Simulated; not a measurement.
# Sm (fcc): from the first guess to the electronic structure

Method: DFT PBE with spin–orbit coupling, plane waves, PAW (the target; the first runs use scalar-relativistic PBE).

## 1. The starting structure

Symmetry: Fm-3m, No. 225, cubic system. Conventional cell: a = 5.097 Å, b = 5.097 Å, c = 5.097 Å, α = 90.00°, β = 90.00°, γ = 90.00°. Sm (site symmetry m-3m) is surrounded by 12 Sm at 3.60 Å.

Structure file:

```cif
data_structure
_symmetry_space_group_name_H-M 'Fm-3m'
_symmetry_Int_Tables_number 225
_cell_length_a 5.0971
_cell_length_b 5.0971
_cell_length_c 5.0971
_cell_angle_alpha 90.000
_cell_angle_beta 90.000
_cell_angle_gamma 90.000
_cell_volume 132.43
loop_
_atom_site_label
_atom_site_type_symbol
_atom_site_symmetry_multiplicity
_atom_site_Wyckoff_symbol
_atom_site_fract_x
_atom_site_fract_y
_atom_site_fract_z
_atom_site_occupancy
Sm1 Sm 4 a 0.00000 0.00000 0.00000 1
```

Starting moments: Sm 5.00 μB.

## 2. The first run (PBE, 6×6×6 mesh)

File input.yaml:

```yaml
crystal:
  lattice:
    - [0.0, 2.5485531542, 2.5485531542]
    - [2.5485531542, 0.0, 2.5485531542]
    - [2.5485531542, 2.5485531542, 0.0]
  atoms:
    - { symbol: Sm, position: [0.0, 0.0, 0.0], spin: 5.0 }
basis:
  ecutwfc: 420
  ecutrho_ratio: 4
kpoints:
  mp_grid: { grid: [6, 6, 6] }
hamiltonian:
  xc: pbe
scf:
  occupations: { method: gaussian, width: 0.05 }
output:
  forces: true
  stress: true
  eigenvalues: true
  populations: true
magnetization:
  spin_polarized: true
```

**Question.** How long does this run take on 4 threads of an Arm CPU, shared host, and how much memory does it need?

About 2.7 s, with a peak of 0.3 GiB.
